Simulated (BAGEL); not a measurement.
# One shape, several levels: GaPH4S (SMILES S[PH][GaH2])

Aim: a comparison of 5 runs (HF/3-21G, HF/6-31G*, B3LYP/6-31G*, PBE0/6-31G*, RI-MP2/6-31G*) of GaPH4S. 

The calculation is run with BAGEL 1.2.2.

24 further runs of the same task are left out: 2 that didn't finish, 22 set aside as unsound or not needed.

**1. The molecule**

GaPH4S: 7 atoms, total charge 0, spin state singlet. As SMILES, `S[PH][GaH2]`. The Ga3–H7 distance was set to 2.856 Å, away from the relaxed value. At this shape a bond of the SMILES string is far longer than usual.

Bond lengths: S1–P2 2.136 Å, P2–Ga3 2.356 Å, S1–H4 1.332 Å, P2–H5 1.406 Å, Ga3–H6 1.582 Å. Angles: S1–P2–Ga3 83.5°, S1–P2–H5 95.5°, Ga3–P2–H5 94.7°, P2–S1–H4 96.7°, P2–Ga3–H6 122.3°.

**2. The energy at HF/3-21G (density fitting with qzvpp-jkfit) (run 1)**

Contents of job.json:

```json
{ "bagel": [

{
  "title": "molecule",
  "basis": "3-21g",
  "df_basis": "qzvpp-jkfit",
  "angstrom": true,
  "geometry": [
    { "atom": "S", "xyz": [      -2.303546,      -0.369286,       0.250955 ] },
    { "atom": "P", "xyz": [      -1.709426,       1.558524,      -0.452395 ] },
    { "atom": "Ga", "xyz": [       0.176314,       1.176204,       0.907475 ] },
    { "atom": "H", "xyz": [      -3.615676,      -0.188726,       0.111455 ] },
    { "atom": "H", "xyz": [      -1.098836,       1.089754,      -1.629355 ] },
    { "atom": "H", "xyz": [       0.243174,       1.657084,       2.412685 ] },
    { "atom": "H", "xyz": [       2.394060,      -0.487380,       0.223390 ] }
  ]
},

{
  "title": "hf"
},

{
  "title": "print",
  "file": "orbitals.molden",
  "orbitals": true
}

]}
```

Command:

```
$ BAGEL_NUM_THREADS=1 BAGEL job.json > job.out
```

Standard output:

```text
* using 1 threads per process

  ===============================================================
  ===============================================================

  *** Geometry ***

  { "atom" : "S", "xyz" : [     -4.353071,     -0.697849,      0.474236 ] },
  { "atom" : "P", "xyz" : [     -3.230347,      2.945184,     -0.854903 ] },
  { "atom" : "Ga", "xyz" : [      0.333185,      2.222703,      1.714879 ] },
  { "atom" : "H", "xyz" : [     -6.832637,     -0.356640,      0.210619 ] },
  { "atom" : "H", "xyz" : [     -2.076499,      2.059337,     -3.079035 ] },
  { "atom" : "H", "xyz" : [      0.459532,      3.131435,      4.559314 ] },
  { "atom" : "H", "xyz" : [      4.524118,     -0.921015,      0.422146 ] },

  Number of auxiliary basis functions:      594

  Since a DF basis is specified, we compute 2- and 3-index integrals:
    o Being stored without compression. Storage requirement is 0.015 GB

  Number of basis functions:       56
  Number of electrons      :       66

    * METHOD: MOLECULE                             0.32

  *** RHF ***

  === Nuclear Repulsion ===
   304.2995469184

      * DIIS with orbital gradients will be used.

  === RHF iteration (3-21g) ===
      0      -2650.49506227          0.00865279           0.10
      1      -2650.55080769          0.00233467           0.10
      2      -2650.55498550          0.00081692           0.10
      3      -2650.55561684          0.00022165           0.10
      4      -2650.55567662          0.00006167           0.10
      5      -2650.55568201          0.00001749           0.10
      6      -2650.55568249          0.00000440           0.10
      7      -2650.55568252          0.00000131           0.10
      8      -2650.55568252          0.00000043           0.10
      9      -2650.55568252          0.00000014           0.10
     10      -2650.55568252          0.00000004           0.10
     11      -2650.55568252          0.00000002           0.10
     12      -2650.55568252          0.00000001           0.10
    * SCF iteration converged.

    * Permanent dipole moment:
           (    0.783454,    -0.995164,     0.070008) a.u.

    * METHOD: HF                                   1.46

    * METHOD: PRINT                                0.01

  ===============================================================
```

It took 1.9 s on 1 thread of Arm Neoverse V2, shared host; peak memory 0.11 GiB.

**3. The energy at HF/6-31G(d) (density fitting with qzvpp-jkfit, spherical functions) (run 2)**

Contents of input.json:

```json
{ "bagel": [

{
  "title": "molecule",
  "basis": "6-31gs.json",
  "df_basis": "qzvpp-jkfit",
  "angstrom": "true",
  "geometry": [
    { "atom": "S", "xyz": [   -2.303546,   -0.369286,    0.250955 ] },
    { "atom": "P", "xyz": [   -1.709426,    1.558524,   -0.452395 ] },
    { "atom": "Ga", "xyz": [    0.176314,    1.176204,    0.907475 ] },
    { "atom": "H", "xyz": [   -3.615676,   -0.188726,    0.111455 ] },
    { "atom": "H", "xyz": [   -1.098836,    1.089754,   -1.629355 ] },
    { "atom": "H", "xyz": [    0.243174,    1.657084,    2.412685 ] },
    { "atom": "H", "xyz": [    2.394060,   -0.487380,    0.223390 ] }
  ]
},
{ "title": "hf" },
{ "title": "print", "file": "orbitals.molden", "orbitals": "true" }

]}
```

The basis set 6-31G* is read from a file made from the Basis Set Exchange's data (not shown).

Command:

```
$ BAGEL_NUM_THREADS=1 BAGEL input.json > input.out
```

Standard output:

```text
* using 1 threads per process

  ===============================================================
  ===============================================================

  *** Geometry ***

  { "atom" : "S", "xyz" : [     -4.353071,     -0.697849,      0.474236 ] },
  { "atom" : "P", "xyz" : [     -3.230347,      2.945184,     -0.854903 ] },
  { "atom" : "Ga", "xyz" : [      0.333185,      2.222703,      1.714879 ] },
  { "atom" : "H", "xyz" : [     -6.832637,     -0.356640,      0.210619 ] },
  { "atom" : "H", "xyz" : [     -2.076499,      2.059337,     -3.079035 ] },
  { "atom" : "H", "xyz" : [      0.459532,      3.131435,      4.559314 ] },
  { "atom" : "H", "xyz" : [      4.524118,     -0.921015,      0.422146 ] },

  Number of auxiliary basis functions:      594

  Since a DF basis is specified, we compute 2- and 3-index integrals:
    o Being stored without compression. Storage requirement is 0.027 GB

  Number of basis functions:       76
  Number of electrons      :       66

    * METHOD: MOLECULE                             0.42

  *** RHF ***

  === Nuclear Repulsion ===
   304.2995469184

      * DIIS with orbital gradients will be used.

  === RHF iteration (6-31gs.json) ===
      0      -2663.28978604          0.00970989           0.14
      1      -2663.37518749          0.00505183           0.13
      2      -2663.38640949          0.00146457           0.13
      3      -2663.38811015          0.00037108           0.13
      4      -2663.38829542          0.00009598           0.13
      5      -2663.38830978          0.00002983           0.13
      6      -2663.38831153          0.00000967           0.13
      7      -2663.38831171          0.00000350           0.13
      8      -2663.38831173          0.00000126           0.13
      9      -2663.38831173          0.00000055           0.13
     10      -2663.38831173          0.00000016           0.13
     11      -2663.38831173          0.00000005           0.13
     12      -2663.38831173          0.00000002           0.13
     13      -2663.38831173          0.00000001           0.13
    * SCF iteration converged.

    * Permanent dipole moment:
           (    1.193900,    -1.059754,     0.096476) a.u.

    * METHOD: HF                                   2.14

    * METHOD: PRINT                                0.01

  ===============================================================
```

It took 2.7 s on 1 thread of Arm Neoverse V2, shared host; peak memory 0.14 GiB.

**4. A single-point energy at B3LYP/6-31G(d) (density fitting with qzvpp-jkfit, spherical functions) (run 3)**

Edit job.json of step 2 so:

```diff
@@ -4,5 +4,5 @@
   "title": "molecule",
-  "basis": "3-21g",
+  "basis": "6-31gs.json",
   "df_basis": "qzvpp-jkfit",
-  "angstrom": true,
+  "angstrom": "true",
   "geometry": [
@@ -18,11 +18,5 @@
 
-{
-  "title": "hf"
-},
+{ "title": "ks", "xc_func": "b3lyp" },
 
-{
-  "title": "print",
-  "file": "orbitals.molden",
-  "orbitals": true
-}
+{ "title": "print", "file": "orbitals.molden", "orbitals": "true" }
```

The basis set 6-31G* is read from a file made from the Basis Set Exchange's data (not shown).

Command:

```
$ BAGEL_NUM_THREADS=1 BAGEL job.json > job.out
```

Standard output:

```text
* using 1 threads per process

  ===============================================================
  ===============================================================

  *** Geometry ***

  { "atom" : "S", "xyz" : [     -4.353071,     -0.697849,      0.474236 ] },
  { "atom" : "P", "xyz" : [     -3.230347,      2.945184,     -0.854903 ] },
  { "atom" : "Ga", "xyz" : [      0.333185,      2.222703,      1.714879 ] },
  { "atom" : "H", "xyz" : [     -6.832637,     -0.356640,      0.210619 ] },
  { "atom" : "H", "xyz" : [     -2.076499,      2.059337,     -3.079035 ] },
  { "atom" : "H", "xyz" : [      0.459532,      3.131435,      4.559314 ] },
  { "atom" : "H", "xyz" : [      4.524118,     -0.921015,      0.422146 ] },

  Number of auxiliary basis functions:      594

  Since a DF basis is specified, we compute 2- and 3-index integrals:
    o Being stored without compression. Storage requirement is 0.027 GB

  Number of basis functions:       76
  Number of electrons      :       66

    * METHOD: MOLECULE                             0.40

  *** Kohn-Sham DFT ***

    * Removing 11154 points whose weight is below 1.00e-10
    * Grid points: 93188

  === Nuclear Repulsion ===
   304.2995469184

       - DIIS with orbital gradients will be used.

  === KS iteration (b3lyp / 6-31gs.json) ===
      0      -2596.36149925          0.11416472           0.42
      1      -2371.57570683          0.16884459           0.42
      2      -2387.84970305          0.10405246           0.42
      3      -2546.49547521          0.13332470           0.42
      4      -2654.43098004          0.09826022           0.42
      5      -2579.56439238          0.13549143           0.42
      6      -2568.35645319          0.14738676           0.42
      7      -2555.93639684          0.16377456           0.42
      8      -2618.09325951          0.15301497           0.42
      9      -2643.33827427          0.11194813           0.42
     10      -2661.88888187          0.09878165           0.42
     11      -2660.35007887          0.07914759           0.42
     12      -2665.49239269          0.03913128           0.43
     13      -2665.95056881          0.02130143           0.43
     14      -2666.32092083          0.01132802           0.42
     15      -2666.42496663          0.00551364           0.43
     16      -2666.45198936          0.00238121           0.43
     17      -2666.45553689          0.00120510           0.43
     18      -2666.45708183          0.00026624           0.43
     19      -2666.45714506          0.00010020           0.43
     20      -2666.45714941          0.00002070           0.43
     21      -2666.45714951          0.00001217           0.43
     22      -2666.45714956          0.00000555           0.43
     23      -2666.45714958          0.00000149           0.43
     24      -2666.45714958          0.00000161           0.43
     25      -2666.45714959          0.00000043           0.43
     26      -2666.45714959          0.00000015           0.43
     27      -2666.45714959          0.00000004           0.43
     28      -2666.45714959          0.00000002           0.42
     29      -2666.45714959          0.00000001           0.42
     30      -2666.45714959          0.00000001           0.42
    * SCF iteration converged.

    * Permanent dipole moment:
           (    1.050703,    -0.802545,     0.151273) a.u.

    * METHOD: KS                                  13.45

    * METHOD: PRINT                                0.01

  ===============================================================
```

It took 14 s on 1 thread of Arm Neoverse V2, shared host; peak memory 0.4 GiB.

Run 4 isn't shown in full; the table further down has it.

**5. A single-point energy at RI-MP2/6-31G(d) (density fitting with qzvpp-jkfit, spherical functions) (run 5)**

Contents of calc.json:

```json
{ "bagel": [

{
  "title": "molecule",
  "basis": "6-31gs.json",
  "df_basis": "qzvpp-jkfit",
  "angstrom": "true",
  "geometry": [
    { "atom": "S", "xyz": [   -2.303546,   -0.369286,    0.250955 ] },
    { "atom": "P", "xyz": [   -1.709426,    1.558524,   -0.452395 ] },
    { "atom": "Ga", "xyz": [    0.176314,    1.176204,    0.907475 ] },
    { "atom": "H", "xyz": [   -3.615676,   -0.188726,    0.111455 ] },
    { "atom": "H", "xyz": [   -1.098836,    1.089754,   -1.629355 ] },
    { "atom": "H", "xyz": [    0.243174,    1.657084,    2.412685 ] },
    { "atom": "H", "xyz": [    2.394060,   -0.487380,    0.223390 ] }
  ]
},
{ "title": "hf" },
{ "title": "mp2", "ncore": 19 }

]}
```

The basis set 6-31G* is read from a file made from the Basis Set Exchange's data (not shown).

Command:

```
$ BAGEL_NUM_THREADS=1 BAGEL calc.json > calc.out
```

Standard output:

```text
* using 1 threads per process

  ===============================================================
  ===============================================================

  *** Geometry ***

  { "atom" : "S", "xyz" : [     -4.353071,     -0.697849,      0.474236 ] },
  { "atom" : "P", "xyz" : [     -3.230347,      2.945184,     -0.854903 ] },
  { "atom" : "Ga", "xyz" : [      0.333185,      2.222703,      1.714879 ] },
  { "atom" : "H", "xyz" : [     -6.832637,     -0.356640,      0.210619 ] },
  { "atom" : "H", "xyz" : [     -2.076499,      2.059337,     -3.079035 ] },
  { "atom" : "H", "xyz" : [      0.459532,      3.131435,      4.559314 ] },
  { "atom" : "H", "xyz" : [      4.524118,     -0.921015,      0.422146 ] },

  Number of auxiliary basis functions:      594

  Since a DF basis is specified, we compute 2- and 3-index integrals:
    o Being stored without compression. Storage requirement is 0.027 GB

  Number of basis functions:       76
  Number of electrons      :       66

    * METHOD: MOLECULE                             0.41

  *** RHF ***

  === Nuclear Repulsion ===
   304.2995469184

      * DIIS with orbital gradients will be used.

  === RHF iteration (6-31gs.json) ===
      0      -2663.28978604          0.00970989           0.14
      1      -2663.37518749          0.00505183           0.13
      2      -2663.38640949          0.00146457           0.13
      3      -2663.38811015          0.00037108           0.13
      4      -2663.38829542          0.00009598           0.13
      5      -2663.38830978          0.00002983           0.13
      6      -2663.38831153          0.00000967           0.13
      7      -2663.38831171          0.00000350           0.13
      8      -2663.38831173          0.00000126           0.13
      9      -2663.38831173          0.00000055           0.13
     10      -2663.38831173          0.00000016           0.13
     11      -2663.38831173          0.00000005           0.13
     12      -2663.38831173          0.00000002           0.13
     13      -2663.38831173          0.00000001           0.13
    * SCF iteration converged.

    * Permanent dipole moment:
           (    1.193900,    -1.059754,     0.096476) a.u.

    * METHOD: HF                                   2.14

  *** RHF ***

  === Nuclear Repulsion ===
   304.2995469184

      * DIIS with orbital gradients will be used.

  === RHF iteration (6-31gs.json) ===
      0      -2663.38831173          0.00000000           0.13
    * SCF iteration converged.

    * Permanent dipole moment:
           (    1.193899,    -1.059753,     0.096476) a.u.

  === DF-MP2 calculation ===

    * freezing 19 orbitals
    * 3-index integral transformation done
    * assembly done

      MP2 correlation energy:   -0.4685269210      0.04

      MP2 total energy:       -2663.8568386553

    * METHOD: MP2                                  0.32

  ===============================================================
```

It took 3.3 s on 1 thread of Arm Neoverse V2, shared host; peak memory 0.14 GiB.

**6. The series**

```csv
run,level,frozen core orbitals,energy (Eh),dipole moment (D),HOMO energy (eV),LUMO energy (eV),wall time
1,HF/3-21G (density fitting with qzvpp-jkfit),–,-2650.555683,3.22,-8.27,0.26,1.9 s
2,"HF/6-31G* (density fitting with qzvpp-jkfit, spherical functions)",–,-2663.388312,4.07,-8.16,0.29,2.7 s
3,"B3LYP/6-31G* (density fitting with qzvpp-jkfit, spherical functions)",–,-2666.457150,3.38,-6.09,-2.89,14 s
4,"PBE0/6-31G* (density fitting with qzvpp-jkfit, spherical functions)",–,-2665.842571,3.30,-6.27,-2.68,12 s
5,"RI-MP2/6-31G* (density fitting with qzvpp-jkfit, spherical functions)",19,-2663.856839,–,–,–,3.3 s
```

**7. Summary of results**

| quantity | value |
| --- | --- |
| run 5: total energy | -2663.85684 Eh |
| run 5: correlation energy (19 core orbitals frozen) | -468.5 mEh |

What this shows: Over runs 1, 2, 3, 4 the dipole moment (its size) runs from 3.22 D (HF/3-21G) to 4.07 D (HF/6-31G*). Over runs 1, 2, 3, 4 the HOMO–LUMO gap runs from 3.20 eV (B3LYP/6-31G*) to 8.53 eV (HF/3-21G). The two ends differ in method and basis. Totals of different functionals can't be ranked against each other. All runs together took 34 s, the longest 14 s.
